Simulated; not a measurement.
# TaO3: the cost of one run

Program: an electronic-structure code. Level of theory: DFT PBE, scalar-relativistic, plane waves, PAW. These are calculated values, not measurements.

15 further runs of the same task are left out: 2 that didn't finish, 13 set aside as unsound or not needed.

## (1) The structure to begin with

The structure is cubic, space group Pm-3m (No. 221). The conventional cell has a = 3.955 Å, b = 3.955 Å, c = 3.955 Å, α = 90.00°, β = 90.00°, γ = 90.00°. Ta (site symmetry m-3m) is surrounded by 6 O at 1.98 Å. O (site symmetry 4/mmm) is surrounded by 2 Ta at 1.98 Å.

Structure file:

```xyz
4
Lattice="3.9548 0.0000 0.0000 0.0000 3.9548 0.0000 0.0000 0.0000 3.9548" Properties=species:S:1:pos:R:3 pbc="T T T"
Ta    1.9774    1.9774    1.9774
O     0.0000    1.9774    1.9774
O     1.9774    1.9774    0.0000
O     1.9774    0.0000    1.9774
```

It goes back to an entry of the Materials Project, which need not be the stable form.

This cell was relaxed beforehand with the same method: volume 15.46 Å³/atom, gap on the mesh none (metal), site moments up to 0.3 μB.

## (2) The scan

The energy is mapped over volume and the cell's shape.

- volume per atom: 7 values from 13.61 to 17.32 Å³
- c/a of the conventional cell: 7 values from 0.834 to 1.200

Nothing else is relaxed (symmetry fixes all fractional coordinates). Energies count from the relaxed crystal. Points are written as (first, second).

## (3) Grid point (15.46 Å³, 0.834)

input.yaml

```yaml
crystal:
  lattice:
    - [4.2021166382, 0.0, 0.0]
    - [0.0, 4.2021166382, 0.0]
    - [0.0, 0.0, 3.5028844296]
  atoms:
    - { symbol: Ta, position: [0.5, 0.5, 0.5] }
    - { symbol: O, position: [0.0, 0.5, 0.5], spin: 0.35 }
    - { symbol: O, position: [0.5, 0.5, 0.0], spin: 0.35 }
    - { symbol: O, position: [0.5, 0.0, 0.5], spin: 0.35 }
basis:
  ecutwfc: 520.0
kpoints:
  mp_grid: { grid: [12, 12, 12] }
hamiltonian:
  xc: pbe
  pseudopotentials: { kind: paw, paw: { folder: soft_1 } }
scf:
  occupations: { method: gaussian, width: 0.15 }
output:
  forces: true
  stress: true
  eigenvalues: true
  populations: true
magnetization:
  spin_polarized: true
```

Run with:

```bash
$ dft run input.yaml --threads 2 --pin off --max-ram 4096MiB --backend cpu --events-out ev --progress --plain --runs-dir out
```

**Question.** How long does this run take on 2 threads of Arm Neoverse N1, shared host, and how much memory does it need?

About 53 s, with a peak of 0.7 GiB.
